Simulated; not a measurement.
# C3H5FO: energies of removing a hydrogen from a Python script

Wanted for C3H5FO: energies of removing a hydrogen. SMILES: OC1(F)CC1.

Program: an electronic-structure code, driven from Python. Level of theory: B3LYP+D4/def2-SVPD. These are calculated values, not measurements.

### 1 Starting point

Bond lengths: O1–C2 1.362 Å, C2–F3 1.354 Å, C2–C4 1.491 Å, C2–C5 1.510 Å, C4–C5 1.480 Å, O1–H6 0.992 Å, C4–H7 1.054 Å, C4–H8 1.110 Å, C5–H9 1.049 Å, C5–H10 1.079 Å. Angles (14 of 19 angles, heavy atoms first): O1–C2–F3 115.5°, O1–C2–C4 119.5°, O1–C2–C5 118.0°, F3–C2–C4 115.5°, F3–C2–C5 117.6°, C4–C2–C5 59.1°, C2–C4–C5 61.1°, C2–C5–C4 59.8°, C2–O1–H6 112.6°, C2–C4–H7 120.1°, C2–C4–H8 113.6°, C5–C4–H7 122.9°, C5–C4–H8 114.7°, C2–C5–H9 115.3°.

No structure file is read: the coordinates are typed or built in the script.

### 2 The code

Contents of run_bde.py:

```python
"""Cost of removing each kind of hydrogen from C3H5FO, fragments frozen."""

import logging
import sys

import dft as az

logging.basicConfig(stream=sys.stdout, format="%(name)s: %(message)s")
log = logging.getLogger("calc")
log.setLevel(logging.INFO)


def total_energy(molecule, charge=0, unpaired=0):
    calc = (
        molecule.calculation()
        .basis(gaussian="def2-SVPD")
        .functional("b3lyp", dispersion="d4")
        .scf(lower_state_search="off")
    )
    if charge:
        calc = calc.charge(charge)
    if unpaired:
        calc = calc.spin("collinear", total=unpaired)
    return calc.run().report["free_energy_ev"]

def without(molecule, index):
    rest = az.Crystal.molecule()
    for i, site in enumerate(molecule.cartesian_sites):
        if i != index:
            rest = rest.atom(site.symbol, site.position_ang)
    return rest

geometry_ang = [
    ("O", [-1.3193, 0.6822, 0.7619]),
    ("C", [-0.0491, 0.2614, 0.506]),
    ("F", [0.8591, 0.5273, 1.4743]),
    ("C", [0.1672, -1.0088, -0.2448]),
    ("C", [0.4294, 0.2788, -0.926]),
    ("H", [-1.3887, 1.1892, 1.6116]),
    ("H", [0.9356, -1.6703, 0.0447]),
    ("H", [-0.7749, -1.5114, -0.549]),
    ("H", [-0.2486, 0.6792, -1.6197]),
    ("H", [1.4724, 0.5211, -1.0561]),
]
molecule = az.Crystal.molecule()
for symbol, xyz in geometry_ang:
    molecule = molecule.atom(symbol, xyz)

whole = total_energy(molecule, 0)
hydrogen = total_energy(az.Crystal.molecule().atom("H", (0, 0, 0)), 0, 1)
log.info(f"E(molecule) = {whole:.5f} eV, E(H) = {hydrogen:.5f} eV")
for index in [5, 9]:
    radical = total_energy(without(molecule, index), 0, 1)
    log.info(f"H{index}: homolysis {23.060548 * (radical + hydrogen - whole):.1f} kcal/mol")
    anion = total_energy(without(molecule, index), -1)
    log.info(f"H{index}: loss of a proton {23.060548 * (anion - whole):.1f} kcal/mol")
```

### 3 What the engine is handed

The package turns the script's settings into the engine's input (first run):

```yaml
crystal:
  periodic: [false, false, false]
  atoms:
    - { symbol: O, position_ang: [-1.3193, 0.6822, 0.7619] }
    - { symbol: C, position_ang: [-0.0491, 0.2614, 0.506] }
    - { symbol: F, position_ang: [0.8591, 0.5273, 1.4743] }
    - { symbol: C, position_ang: [0.1672, -1.0088, -0.2448] }
    - { symbol: C, position_ang: [0.4294, 0.2788, -0.926] }
    - { symbol: H, position_ang: [-1.3887, 1.1892, 1.6116] }
    - { symbol: H, position_ang: [0.9356, -1.6703, 0.0447] }
    - { symbol: H, position_ang: [-0.7749, -1.5114, -0.549] }
    - { symbol: H, position_ang: [-0.2486, 0.6792, -1.6197] }
    - { symbol: H, position_ang: [1.4724, 0.5211, -1.0561] }
basis:
  gaussian:
    orbitals: def2-SVPD
hamiltonian:
  xc: b3lyp
  dispersion: d4
scf:
  lower_state_search: "off"
```

### 4 Running it

On the command line:

```
$ python run_bde.py
```

The program printed:

```text
calc: E(molecule) = -7950.00616 eV, E(H) = -13.63995 eV
calc: H5: homolysis 94.5 kcal/mol
calc: H5: loss of a proton 365.5 kcal/mol
calc: H9: homolysis 115.3 kcal/mol
calc: H9: loss of a proton 412.8 kcal/mol
```

Wall time 15 s (1 thread of Arm Neoverse V2, shared host); peak memory 0.35 GiB.

### 5 Inputs of later runs

The engine's inputs for some of the other runs:

Run 3, against run 1:

```diff
@@ -9 +8,0 @@
-    - { symbol: H, position_ang: [-1.3887, 1.1892, 1.6116] }
@@ -19,0 +19,3 @@
+magnetization:
+  spin_polarized: true
+  initial_magnetization: 1.0
```

Run 4, against run 1:

```diff
@@ -9 +8,0 @@
-    - { symbol: H, position_ang: [-1.3887, 1.1892, 1.6116] }
@@ -19,0 +19 @@
+total_charge: -1.0
```

Run 6, against run 1:

```diff
@@ -13 +12,0 @@
-    - { symbol: H, position_ang: [1.4724, 0.5211, -1.0561] }
@@ -19,0 +19 @@
+total_charge: -1.0
```

### 6 What the script built

Run 6 starts from these 9 atoms:

```xyz
9

O    -1.319    0.682    0.762
C    -0.049    0.261    0.506
F     0.859    0.527    1.474
C     0.167   -1.009   -0.245
C     0.429    0.279   -0.926
H    -1.389    1.189    1.612
H     0.936   -1.670    0.045
H    -0.775   -1.511   -0.549
H    -0.249    0.679   -1.620
```

### 7 The runs side by side

The 6 runs, in the order started:

```tsv
run	system	unpaired or total moment	energy (eV)	<S²>	SCF cycles	CPU time (s)
1	C3H5FO	not set	-7950.0062	0.00	20	2.2
2	H	1	-13.6399	0.75	7	0.04
3	C3H4FO	1	-7932.2690	0.76	25	4.3
4	C3H4FO, charge -1	not set	-7934.1580	0.00	19	1.8
5	C3H4FO	1	-7931.3645	0.75	24	4.3
6	C3H4FO, charge -1	not set	-7932.1069	0.00	21	1.8
```

Totals carry meaning only in balanced differences at one level of theory.

### 8 Outcome

```
                                              quantity                               value
weakest bond to hydrogen among those tried (homolysis)  H5 (counted from 0), 94.5 kcal/mol
            easiest loss of a proton among those tried                  H5, 365.5 kcal/mol
                                         runs compared                                   6
```

What this shows: The fragments aren't relaxed and zero-point energy is left out, so these aren't bond dissociation enthalpies. Losing a bare proton in the gas phase costs far more than homolysis, as charges must be parted. All 6 runs converged, in 7 to 25 cycles. What to keep in mind:
- The geometry is a force-field or estimated start, not a minimum of this method, and the basis set is short of its limit. All parts are taken at fixed geometry, without zero-point energy.
- b3lyp holds the VWN-RPA fit, as in Gaussian; the form of ORCA and Turbomole is b3lyp5.
